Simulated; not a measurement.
# WCl4: a closer look at a trial structure, part 2 of 2

This session takes a relaxed cell of WCl4 and sets out to see whether it has a gap, which orbitals make up the states near it and how charge is shared, tighten the relaxation and compute its phonons.

DFT PBE, scalar-relativistic, plane waves, PAW. The steps go on from the part before.

**3. Tight relaxation for the response runs, on the response runs' mesh and smearing**

input.yaml reads:

```yaml
crystal:
  lattice:
    - [4.2457203766, 0.0, 0.0]
    - [0.0, 4.2457203766, 0.0]
    - [0.0, 0.0, 7.3094495978]
  atoms:
    - { symbol: W, position: [0.0, 0.0, 0.0], spin: 1.52 }
    - { symbol: Cl, position: [0.5, 0.0, 0.1985405155] }
    - { symbol: Cl, position: [0.0, 0.5, 0.8014594845] }
    - { symbol: Cl, position: [0.5, 0.0, 0.8014594845] }
    - { symbol: Cl, position: [0.0, 0.5, 0.1985405155] }
basis:
  ecutwfc: 420
kpoints:
  mp_grid: { grid: [8, 8, 6] }
hamiltonian:
  xc: pbe
scf:
  occupations: { method: gaussian, width: 0.01 }
output:
  forces: true
  stress: true
  eigenvalues: true
  populations: true
  write_density: true
  write_potential: true
  elf: true
  volumetric_format: npy
magnetization:
  spin_polarized: true
relax:
  adjacent_minimum: "off"
  f_tol: 0.001
  max_steps: 60
  cell: { stress_tol: 0.01 }
```

Run with:

```
$ dft run input.yaml --threads 1 --pin off --max-ram 2048MiB --backend cpu --events-out ev --progress --plain --runs-dir out
```

The log of the run, cut to the lines that bear on the results:

```text
Warning: RAYON_NUM_THREADS=1 ignored (pool sized by the plan → 1); use --threads N
[...]
Pseudopotentials: kind: paw
Pseudopotential: W, paw, valence charge 14, recommended cutoff 420 eV (normal), W.paw
Pseudopotential: Cl, paw, valence charge 7, recommended cutoff 420 eV (normal), Cl.paw
Functional definition: PBE
[...]
Crystal: 5 atoms, lattice volume = 131.761 Å³
Basis set: ecut = 420 eV, 2513 PW (Γ), exchange–correlation on 60×60×100 points (8 copies of the dense FFT grid, shifted against one another)
Bands: 27, of which v1, the nominal top of the filled ones, is band 21 counted from 1 (20 counted from 0)
Symmetry: 16 space group operations
Space group: P4/mmm (ITA 123), of the structure as read, at distance tolerance 5.1e-5 Å
Magnetic group: BNS 123.339 (UNI 999), of the structure as read, at distance tolerance 5.1e-5 Å
k-points: 60 of 384
[...]
Starting moments: Σ|m| = 1.52 μB on 1 of 5 sites
[...]
  P = ⅓ Tr σ = 0.0013 GPa (0.013 kbar)
--- Band table (eV; the first three rows and the last of 120) ---
[... band rows left out ...]
[...]
--- Relaxed structure (1 steps of the walk, 1 accepted, 1 SCFs on fresh bases) ---
  F+E_penalty+E_count = -14704.73257999 eV   max|allowed force component| = 1.277e-4 eV/Å   (the final SCF, on the basis selected at the relaxed cell)
  cell:  # Å, volume = 131.7612 Å³
    - [4.2457203766, 0.0, 0.0]
    - [0.0, 4.2457203766, 0.0]
    - [0.0, 0.0, 7.3094495978]
  atoms:
    - { symbol: W, position: [0.0, 0.0, 0.0] }
    - { symbol: Cl, position: [0.5, 0.0, 0.19854051550000001] }
    - { symbol: Cl, position: [0.0, 0.5, 0.8014594845000002] }
    - { symbol: Cl, position: [0.5, 0.0, 0.8014594845000002] }
    - { symbol: Cl, position: [0.0, 0.5, 0.19854051550000001] }
--- Löwdin populations: 5 sites ---
  site symbol       q [e]    m [muB]
     0      W     12.9158     1.9392
     1     Cl      7.2138     0.0055
     2     Cl      7.2138     0.0055
     3     Cl      7.2138     0.0055
     4     Cl      7.2138     0.0055
  spilling = 0.005455 (of n_electrons = 42.000000)
```

It took 67 s on 1 thread of Arm Neoverse V2, shared host; peak memory 0.59 GiB.

Relaxation path:

```
step  energy from step 1 (eV/cell)  largest force component (eV/Å)  pressure (GPa)  volume (Å³)
   1                        0.0000                          0.0001            0.00       131.76
   2                        0.0000                          0.0001            0.00       131.76
```

Step 1 is the start. Step 2 repeats the geometry before it on a plane-wave basis chosen anew for that cell, so its energy need not be comparable with the rows above.

|  | before | after | change |
| --- | --- | --- | --- |
| a (Å) | 4.246 | 4.246 | 0.0 % |
| b (Å) | 4.246 | 4.246 | 0.0 % |
| c (Å) | 7.309 | 7.309 | 0.0 % |
| volume (Å³/atom) | 26.35 | 26.35 | 0.0 % |
| shortest distance (Å) | 2.571 | 2.571 | 0.0 % |
| space group (0.01 Å) | P4/mmm | P4/mmm | same |

Forces and stress were held to the start's 16 operations: a distortion of lower symmetry was not tested.

Site by site:

```tsv
atom	moment in the atom's sphere (μB)	Löwdin electrons
W1	1.38	12.92
Cl2	0.01	7.21
Cl3	0.01	7.21
Cl4	0.01	7.21
Cl5	0.01	7.21
```

The Löwdin counts miss 0.23 of the 42 electrons, which the atomic orbitals do not span, so they are no charges.

Density in a lattice plane of the grid's cell (edges 4.25 and 7.31 Å, at 0.000 of the third edge), which holds W and Cl.

Values in e/Å³, 12 rows by 6 columns:
```
3.86 0.87 0.53 0.91 0.53 0.87
0.28 0.25 1.29 0.67 1.29 0.25
0.05 0.11 0.98 1.40 0.98 0.11
0.01 0.03 0.22 0.58 0.22 0.03
0.00 0.01 0.03 0.05 0.03 0.01
0.00 0.00 0.01 0.01 0.01 0.00
0.00 0.01 0.03 0.05 0.03 0.01
0.01 0.03 0.22 0.58 0.22 0.03
0.05 0.11 0.98 1.40 0.98 0.11
0.28 0.25 1.29 0.67 1.29 0.25
3.86 0.87 0.53 0.91 0.53 0.87
3.54 2.56 0.22 0.19 0.22 2.56
```
Columns run along the first of these edges and rows up along the second, over one cell in 6 and 12 even steps from the bottom left corner. Atoms in the plane (fractional): W at (0.00, 0.00), Cl at (0.50, 0.20), Cl at (0.50, 0.80).

ELF in the same plane.

Ten even steps from '0' (0.00) to '9' (0.90):
```
57622555552267
86326998996236
53258975798523
22258852588522
00148987898410
00037999997300
00015799975100
00002466642000
00000011100000
00000000000000
00000011100000
00002466642000
00015799975100
00037999997300
00148987898410
22258852588522
53258975798523
86326998996236
57622555552267
03731111111373
```
Columns run along the first of these edges and rows up along the second, over one cell in 14 and 20 even steps from the bottom left corner. Atoms in the plane (fractional): W at (0.00, 0.00), Cl at (0.50, 0.20), Cl at (0.50, 0.80).

Both are smooth fields of the valence electrons: close to the nuclei they are not physical.

Spin density (up less down) in a lattice plane of the grid's cell (edges 4.25 and 7.31 Å, at 0.000 of the third edge), which holds W and Cl.

Values in e/Å³, 12 rows by 6 columns:
```
 0.69  0.04  0.01 -0.01  0.01  0.04
 0.18  0.04 -0.01 -0.01 -0.01  0.04
 0.02  0.01 -0.02  0.00 -0.02  0.01
 0.00  0.00  0.00  0.00  0.00  0.00
 0.00  0.00  0.00  0.00  0.00  0.00
 0.00  0.00  0.00  0.00  0.00  0.00
 0.00  0.00  0.00  0.00  0.00  0.00
 0.00  0.00  0.00  0.00  0.00  0.00
 0.02  0.01 -0.02  0.00 -0.02  0.01
 0.18  0.04 -0.01 -0.01 -0.01  0.04
 0.69  0.04  0.01 -0.01  0.01  0.04
 0.23  0.23  0.03  0.00  0.03  0.23
```
Columns run along the first of these edges and rows up along the second, over one cell in 6 and 12 even steps from the bottom left corner. Atoms in the plane (fractional): W at (0.00, 0.00), Cl at (0.50, 0.20), Cl at (0.50, 0.80).

The highest ELF values outside the cores: 0.91 beside Cl, off the lines to its neighbours, 0.8 Å from Cl; 0.86 in the shell around Cl, 0.7 Å from Cl.

**4. Phonons at the zone centre**

input.yaml: that of step 3 with these lines changed.

```diff
@@ -20,16 +20,8 @@
 output:
-  forces: true
-  stress: true
   eigenvalues: true
   populations: true
-  write_density: true
-  write_potential: true
-  elf: true
-  volumetric_format: npy
 magnetization:
   spin_polarized: true
-relax:
-  adjacent_minimum: "off"
-  f_tol: 0.001
-  max_steps: 60
-  cell: { stress_tol: 0.01 }
+phonons:
+  method: dfpt
+  eigenvectors: true
```

Run with:

```
$ dft run input.yaml --threads 1 --pin off --max-ram 2048MiB --backend cpu --events-out ev --progress --plain --runs-dir out
```

The log of the run:

```text
Warning: RAYON_NUM_THREADS=1 ignored (pool sized by the plan → 1); use --threads N
zone centre: on kpoints.mp_grid the ground state, and the responses unless they are solved on pairs of k-points, stand on 100 of the mesh's 384 k-points, reduced under 4 symmetry operations, with k and −k counted as one. Each operation leaves every solved displacement unchanged or reverses it
Engine: dft, aarch64-unknown-linux-gnu
Pseudopotentials: kind: paw
Pseudopotential: W, paw, valence charge 14, recommended cutoff 420 eV (normal), W.paw
Pseudopotential: Cl, paw, valence charge 7, recommended cutoff 420 eV (normal), Cl.paw
Functional definition: PBE
  parameter kappa = 0.804
  parameter beta = 0.06672455060314922
  exchange = pbe_x(kappa = kappa, mu = beta*pi^2/3)
  correlation = pbe_c(beta = beta)
Crystal: 5 atoms, lattice volume = 131.761 Å³
Basis set: ecut = 420 eV, 2513 PW (Γ), exchange–correlation on 60×60×100 points (8 copies of the dense FFT grid, shifted against one another)
Bands: 27, of which v1, the nominal top of the filled ones, is band 21 counted from 1 (20 counted from 0)
Symmetry: 16 space group operations
Space group: P4/mmm (ITA 123), of the structure as read, at distance tolerance 5.1e-5 Å
Magnetic group: BNS 123.339 (UNI 999), of the structure as read, at distance tolerance 5.1e-5 Å
k-points: 60 of 384
Non-local potential: W, projectors of the file, l = 0: 3, l = 1: 2, l = 2: 2, l = 3: 1
Non-local potential: Cl, projectors of the file, l = 0: 2, l = 1: 2, l = 2: 2
PAW form: soft (Blöchl's): semilocal exchange-correlation on the pseudo side does not see the compensation charge
PAW one-centre angular grid: W, 590 points (default); XC on 64 Gauss nodes
PAW one-centre angular grid: Cl, 110 points (default); XC on 64 Gauss nodes
Initial density: superposition of atomic densities (chi_scale 0.1, normalization cell, long waves kept (reshape's long-wave potential 0.11 eV rms))
Starting moments: Σ|m| = 1.52 μB on 1 of 5 sites
Initial wavefunctions: pseudopotential atomic-orbital guess
Functional: x = pbe(κ = 0.804, μ = 0.2195149727645171), c = pbe(β = 0.06672455060314922)
SCF 1 converged in 9 iterations: F = -14704.732580 eV  dr2 = 7.56e-10
a single point of the input's cell can leave the moments in the input for a lower state (scf.lower_state_search): this run first made a single point of its cell. This run's own SCFs start from the density of the state that the single point found, with the moments in the input. The single point stayed on the moments in the input.
k-points: 100 of 384 (irreducible under 4 space group operations, time reversal used)
Initial density: read from a saved state, or passed on in memory by an earlier SCF of this step, an earlier step, the calling program or the single point that the run made first
Stability of the state it starts from, as read at its close in the collinear treatment: not read negative (Ritz values of 1 − χ₀K, real part plus size of imaginary part, from 0.89 to 1.0, by its mixing steps under the symmetry group of the SCF that read it); its run was given moments
Starting moments: Σ|m| = 1.52 μB on 1 of 5 sites; this step starts from the density that it was given
iter 1 solved again at ethr=9.02e-8 eV; its pass at ethr=3.10e-3 eV (dr2=3.79e-5 eV) is discarded
SCF iter   1: F=—  HF=-14704.732580 eV  |F-HF|=—  |Δ(HF+E_count)|=         —  Δρ=1.31e-6 (↑1.31e-6 ↓1.23e-6)  dr2=1.07e-9  dr2_m=1.77e-9  M=2.000 μB ∫|m|=2.208 μB  β_m=0.65  ethr=9.02e-8  ⟨swp⟩=4.2  Hψ=44885  notcnv=0
eigensolver tolerance schedule: the retry pair's looser diagonalisation over-reported the residual by 35506.87 of it (diagonalisation noise at an unbounded share of the residual, at the tolerance the schedule requests for it); recorded, not acted on — ethr = c·dr2/N_el stays at c = 1.0e-1
preconditioner: auto → Resta (q_TF=auto, 2.255 Å⁻¹)  ε∞=4.9  [insulator: Δε(μ)=0.213 eV  Ē_g=9.511 eV  σ=0.010 eV  W_gap=1.00  n_scr=20 (ndim 8)  ℏωp=18.9 eV  f_vac=0.218  D(μ)=0.00/eV (n_scr^D=0)  ε∞_Penn≈4.9]
spin=Collinear: Resta preconditioning applied to the charge; magnetization (m = ρ↑ − ρ↓) channel mixes plain (no charge-response kernel on spin).
SCF iter   2: F=—  HF=-14704.732580 eV  |F-HF|=—  |Δ(HF+E_count)|=   1.82e-7  Δρ=6.67e-7 (↑6.67e-7 ↓6.08e-7)  dr2=1.48e-10  dr2_m=4.71e-10  M=2.000 μB ∫|m|=2.208 μB  β_m=0.65  ethr=2.54e-12  ⟨swp⟩=3.8  Hψ=14842  notcnv=0
SCF iter   3: F=—  HF=-14704.732580 eV  |F-HF|=—  |Δ(HF+E_count)|=  6.88e-10  Δρ=2.71e-7 (↑2.71e-7 ↓2.47e-7)  dr2=2.12e-11  dr2_m=7.84e-11  M=2.000 μB ∫|m|=2.208 μB  β_m=0.82  ethr=1.00e-12  ⟨swp⟩=2.0  Hψ=9069  notcnv=0
SCF iter   4: F=—  HF=-14704.732580 eV  |F-HF|=—  |Δ(HF+E_count)|=  1.36e-10  Δρ=2.83e-8 (↑1.98e-8 ↓2.83e-8)  dr2=3.46e-12  dr2_m=3.90e-13  M=2.000 μB ∫|m|=2.208 μB  β_m=0.91  ethr=1.00e-12  ⟨swp⟩=2.7  Hψ=9800  notcnv=0
SCF iter   5: F=-14704.732580 eV  HF=-14704.732580 eV  |F-HF|=0.00e0  |Δ(HF+E_count)|=  3.64e-12  Δρ=1.30e-8 (↑1.05e-8 ↓1.30e-8)  dr2=2.33e-12  dr2_m=9.78e-15  M=2.000 μB ∫|m|=2.208 μB  ethr=1.00e-12  ⟨swp⟩=4.0  Hψ=22083  notcnv=0
SCF 2 converged in 5 iterations: F = -14704.732580 eV  dr2 = 2.33e-12
DFPT response loops at Γ: preconditioner auto → none (the input reference at scf.mixing.eps_inf says where Resta's filter doesn't serve); β = 0.30; Broyden in place of MSR1
the run's response loops start from zero, take more passes and end by a threshold: the memory limit or budget leaves too little room for the subspace of the ground state's own states beside the solves, or none could be made (phonons.method)
```

It took 8.1 min on 1 thread of Arm Neoverse V2, shared host.

It was stopped at the time limit.

**5. Summary of results**

This closing draws on all 2 parts.

```
     quantity                          value
          gap  0.21 eV, indirect on the path
Bader charges            W +1.90, Cl -0.48 e
```

What this shows: It has a gap of 0.21 eV, with the valence top at R and the conduction bottom at Γ on the path. Of the projected weight, the top eV of the valence band is Cl 3p (54 %) and W 5d (46 %), and the lowest eV of the conduction band W 5d (84 %). By Bader's charges (1.9 e at most) the bonding is polar. The two spin channels have gaps of 0.96 and 0.48 eV. Unless an input says otherwise, these runs have no spin-orbit coupling; with W it would split and shift bands. Layers here are held mostly by dispersion, which this level lacks, so their spacing and the stiffness across them are unreliable there. Other magnetic orders were not searched.
